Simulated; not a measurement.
# SiGe2: a trial structure relaxed, part 3 of 3

Where does this trial cell of SiGe2 go when cell and atoms are let free?

DFT PBE, scalar-relativistic, plane waves, PAW. Earlier steps stand in the parts before.

**5. Changing settings: mp_grid.shift [0.5, 0.5, 0.5], occupations.method methfessel_paxton, occupations.width 0.3**

File input.yaml:

```yaml
crystal:
  lattice:
    - [2.9623002067, 0.0, 0.0]
    - [-1.4811501034, 2.5654272326, 0.0]
    - [0.0, 0.0, 14.1292255343]
  atoms:
    - { symbol: Si, position: [0.6666666667, 0.3333333333, 0.3372407285] }
    - { symbol: Si, position: [0.6666666667, 0.3333333333, 0.6627592715] }
    - { symbol: Ge, position: [0.3333333333, 0.6666666667, 0.820916065] }
    - { symbol: Ge, position: [0.3333333333, 0.6666666667, 0.179083935] }
    - { symbol: Ge, position: [0.3333333333, 0.6666666667, 0.5] }
    - { symbol: Ge, position: [0.6666666667, 0.3333333333, 0.0] }
basis:
  ecutwfc: 420
kpoints:
  mp_grid: { grid: [12, 12, 4], shift: [0.5, 0.5, 0.5] }
hamiltonian:
  xc: pbe
scf:
  occupations: { method: methfessel_paxton, width: 0.3 }
output:
  forces: true
  eigenvalues: true
  stress: true
```

The run is started by

```bash
$ dft run input.yaml --threads 1 --pin off --max-ram 2560MiB --backend cpu --events-out ev --progress --plain --runs-dir out
```

Standard output:

```text
Warning: crystal.symmetry: narrowed to the stabiliser of the k-point mesh — unitary ops 12 → 4; excluded 8 operations that carry a point of the 12×12×4 mesh (shift [0.5, 0.5, 0.5]) off the mesh (the run samples exactly the mesh kpoints.mp_grid names, as under crystal.symmetry.detect: false, and its converged state has the mesh's symmetry, not the crystal's; ε∞, the Born charges and the force constants of a linear response (`dielectric:` by the response, `phonons.method: dfpt`) are averaged over those of the crystal's operations that the state keeps within a tolerance, where `mesh_tensors`, `unaveraged_element` or `gamma_mean_max_change_ev_ang2` stands beside them; a row that `dielectric.field_direction` solves alone is averaged likewise, with nothing beside; a Γ-centred mesh of equal divisions is mapped onto itself by every operation and keeps the whole group, as does a half-shifted one under kpoints.further_shifts: images)
Warning: RAYON_NUM_THREADS=1 ignored (pool sized by the plan → 1); use --threads N
Engine: dft, x86_64-unknown-linux-gnu
Pseudopotentials: kind: paw
Pseudopotential: Si, paw, valence charge 4, recommended cutoff 420 eV (normal), Si.paw
Pseudopotential: Ge, paw, valence charge 14, recommended cutoff 420 eV (normal), Ge.paw
Functional definition: PBE
  parameter kappa = 0.804
  parameter beta = 0.06672455060314922
  exchange = pbe_x(kappa = kappa, mu = beta*pi^2/3)
  correlation = pbe_c(beta = beta)
Crystal: 6 atoms, lattice volume = 107.376 Å³
Basis set: ecut = 420 eV, 2027 PW (Γ), exchange–correlation on 40×40×192 points (8 copies of the dense FFT grid, shifted against one another)
Bands: 39, of which v1, the nominal top of the filled ones, is band 32 counted from 1 (31 counted from 0)
Symmetry: 4 space group operations
k-points: 84 of 576 (time reversal used)
Non-local potential: Si, projectors of the file, l = 0: 2, l = 1: 2, l = 2: 2
Non-local potential: Ge, projectors of the file, l = 0: 2, l = 1: 2, l = 2: 3, l = 3: 1
PAW form: soft (Blöchl's): semilocal exchange-correlation on the pseudo side does not see the compensation charge
PAW one-centre angular grid: Si, 110 points (default); XC on 64 Gauss nodes
PAW one-centre angular grid: Ge, 590 points (default); XC on 64 Gauss nodes
Initial density: superposition of atomic densities (neutral atoms: chi_scale 0, normalization atom), corrected by the library's trained network
Initial wavefunctions: pseudopotential atomic-orbital guess
Functional: x = pbe(κ = 0.804, μ = 0.2195149727645171), c = pbe(β = 0.06672455060314922)
SCF iter   1: F=—  HF=-18448.834694 eV  |F-HF|=—  |Δ(HF+E_count)|=         —  Δρ=2.83e-3  dr2=1.99e-1  ethr=1.77e-3  ⟨swp⟩=5.2  Hψ=11934  notcnv=0
preconditioner: auto → Kerker (q_TF=auto, 2.503 Å⁻¹)  [metal: Δε(μ)=0.001 eV  Ē_g=20.106 eV  σ=0.300 eV  W_gap=0.00  n_scr=28 (ndim 8)  ℏωp=28.7 eV  f_vac=0.000  D(μ)=3.32/eV (n_scr^D=10)]
SCF iter   2: F=—  HF=-18448.829092 eV  |F-HF|=—  |Δ(HF+E_count)|=   5.60e-3  S|Δr|=    0.00e0  Δρ=1.73e-3  dr2=7.86e-2  ethr=3.11e-4  ⟨swp⟩=1.0  Hψ=3948  notcnv=0
SCF iter   3: F=—  HF=-18448.826496 eV  |F-HF|=—  |Δ(HF+E_count)|=   2.60e-3  S|Δr|=    0.00e0  Δρ=5.65e-4  dr2=3.25e-4  ethr=1.23e-4  ⟨swp⟩=1.5  Hψ=3264  notcnv=0
SCF iter   4: F=—  HF=-18448.826257 eV  |F-HF|=—  |Δ(HF+E_count)|=   2.39e-4  S|Δr|=    0.00e0  Δρ=2.35e-4  dr2=6.34e-5  ethr=5.08e-7  ⟨swp⟩=2.0  Hψ=5881  notcnv=0
SCF iter   5: F=—  HF=-18448.826357 eV  |F-HF|=—  |Δ(HF+E_count)|=   1.00e-4  S|Δr|=    0.00e0  Δρ=6.20e-5  dr2=4.18e-5  ethr=9.91e-8  ⟨swp⟩=1.8  Hψ=3531  notcnv=0
SCF iter   6: F=—  HF=-18448.826356 eV  |F-HF|=—  |Δ(HF+E_count)|=   1.40e-6  S|Δr|=    0.00e0  Δρ=1.90e-5  dr2=7.80e-7  ethr=6.53e-8  ⟨swp⟩=1.4  Hψ=3258  notcnv=0
SCF iter   7: F=—  HF=-18448.826356 eV  |F-HF|=—  |Δ(HF+E_count)|=   1.04e-7  S|Δr|=    0.00e0  Δρ=1.60e-5  dr2=1.04e-6  ethr=1.56e-10  ⟨swp⟩=7.2  Hψ=15121  notcnv=0
SCF iter   8: F=-18448.826356 eV  HF=-18448.826356 eV  |F-HF|=2.53e-8  |Δ(HF+E_count)|=   2.76e-7  S|Δr|=    0.00e0  Δρ=2.31e-6  dr2=2.81e-8  ethr=1.56e-10  ⟨swp⟩=2.5  Hψ=12167  notcnv=0
SCF 1 converged in 8 iterations: F = -18448.826356 eV  dr2 = 2.81e-8
SCF converged after 8 iterations
Stability not checked: this state was not tested for a lower state beside it, because cold or Methfessel-Paxton smearing, or corrected tetrahedra, fill the levels in a way that the test cannot read (fill_not_monotonic; see scf.lower_state_search)
Free energy (F): -18448.826356 eV
Harris-Foulkes:  -18448.826356 eV  (|F-HF|=2.53e-8)
Internal energy: -18448.813670 eV  (E = F + TS)
E sigma→0 (E₀):  -18448.823184 eV
Entropy (-TS):   -0.012685 eV (-2.114 meV/atom)
Fermi energy:    10.631820 eV
--- Per-component energies (eV) ---
  E_band       = -437.964647
  E_kinetic    = 518.596624
  E_local      = -10403.278663  (includes V_loc(G=0)·N_el)
  E_nonlocal   = 1711.815143
  E_hartree    = 4657.405546
  E_xc         = -413.101566
  E_vxc        = -351.897373  (∫ρ·V_xc dr)
  E_paw        = -9088.693835  (= ΣΔE_a)
  E_vpaw       = -1228.024000  (= ΣTr[D̂ρ^β])
  E_aug_tail   = 0.001408  (compensation charges beyond the density's cutoff)
  E_ewald      = -5431.558327
  E_smearing   = -0.012685  (= −TS)
  E_closure    = 0.000000  (closes the sum)
  Σ components = -18448.826356   (vs F -18448.826356, Δ=0.00e0)
--- Forces (eV/Å), atoms counted from 1 ---
  atom   1  Si    -0.00626941     0.00361964     0.09796079
  atom   2  Si    -0.00626941     0.00361964    -0.09796079
  atom   3  Ge     0.00987531    -0.00570152     0.08005941
  atom   4  Ge     0.00987531    -0.00570152    -0.08005941
  atom   5  Ge     0.00130034    -0.00075075     0.00000000
  atom   6  Ge    -0.00851208     0.00491445     0.00000000
  max |Σ_I F_I| component: 7.80e-8 eV/Å
--- Stress (GPa, compression-positive) ---
       -0.532046      -0.114988       0.000000
       -0.114988      -0.664823       0.000000
        0.000000       0.000000       1.451604
  P = ⅓ Tr σ = 0.0849 GPa (0.849 kbar)
--- Band table (eV; the first three rows and the last of 84) ---
  k-point 0: bands = ["-14.1632", "-14.1469", "-14.1404", "-14.1387", "-14.1366", "-14.1344", "-14.1341", "-14.1338", "-14.1314", "-14.1307", "-14.1289", "-14.1279", "-14.1002", "-14.0997", "-14.0722", "-14.0707", "-14.0699", "-14.0675", "-14.0637", "-14.0608", "-2.5935", "-2.0442", "-1.6669", "-0.0796", "0.9103", "3.3138", "5.2613", "8.7406", "10.1760", "14.7370", "15.7370", "16.1873", "16.2645", "16.4547", "16.7323", "16.9989", "17.4916", "18.0264", "18.3416"]
  k-point 1: bands = ["-14.1632", "-14.1469", "-14.1404", "-14.1387", "-14.1366", "-14.1344", "-14.1342", "-14.1337", "-14.1314", "-14.1308", "-14.1287", "-14.1280", "-14.1002", "-14.0997", "-14.0722", "-14.0707", "-14.0699", "-14.0675", "-14.0637", "-14.0608", "-2.5145", "-2.2934", "-1.2770", "-0.5768", "1.5583", "2.6125", "6.1913", "7.4403", "11.6499", "13.1979", "15.7613", "16.1314", "16.2894", "16.6509", "17.2119", "17.5044", "17.8172", "17.9189", "18.1344"]
  k-point 2: bands = ["-14.1617", "-14.1469", "-14.1433", "-14.1415", "-14.1371", "-14.1275", "-14.1260", "-14.1242", "-14.1206", "-14.1201", "-14.1127", "-14.1116", "-14.1032", "-14.0999", "-14.0808", "-14.0766", "-14.0727", "-14.0716", "-14.0692", "-14.0612", "-2.2050", "-1.6558", "-1.2784", "0.3051", "1.2936", "3.6813", "5.6484", "9.0906", "10.5073", "13.3153", "13.8267", "14.5077", "14.9095", "14.9963", "15.4328", "15.7640", "16.2193", "16.4821", "17.0689"]
  k-point 83: bands = ["-14.1911", "-14.1707", "-14.1703", "-14.1609", "-14.1589", "-14.1366", "-14.1231", "-14.1212", "-14.1137", "-14.0819", "-14.0814", "-14.0786", "-14.0649", "-14.0622", "-14.0532", "-14.0517", "-14.0510", "-14.0426", "-14.0407", "-14.0406", "1.8806", "2.1131", "3.0434", "3.6502", "4.1279", "4.3147", "5.7246", "6.0732", "6.3970", "7.1288", "8.2601", "9.1761", "10.4379", "11.6400", "12.9373", "13.0062", "13.3732", "13.9548", "14.4830"]
```

Wall time 71 s (1 thread of AMD EPYC, shared host); peak memory 0.56 GiB.

```
    run     ending         energy change  pressure (GPa)  gap (eV)  force (eV/Å)  cycles     time
 step 4  converged                     0             0.0      0.00          0.00       -  4.8 min
variant  converged  +12.9 meV/atom (σ→0)             0.1      0.00          0.10       8     71 s
```

Changing the k-point mesh and smearing moves the energy by +12.9 meV/atom (σ→0 values), and the largest force goes from 0.00 to 0.10 eV/Å. More than one kind of setting changed, and this run alone doesn't tell their shares apart. The variant is not converged in its settings.

**6. Results**

The summary covers parts 1 to 3.

| quantity | value |
| --- | --- |
| symmetry at the end (tolerance 0.05 Å) | space group P-6m2 (No. 187) |
| conventional cell | a = 2.962 Å, b = 2.962 Å, c = 14.129 Å, α = 90.00°, β = 90.00°, γ = 120.00° |
| volume | 17.90 Å³/atom |
| energy over the elements | +0.44 eV/atom |
| gap on the mesh | none (metal) |

In words: The space group P-6m2 (No. 187) is kept, at nearly the size of the first guess. With a positive formation energy it can't be a ground state. No finished test with a distortion of lower symmetry is shown, so the end may be a saddle point.
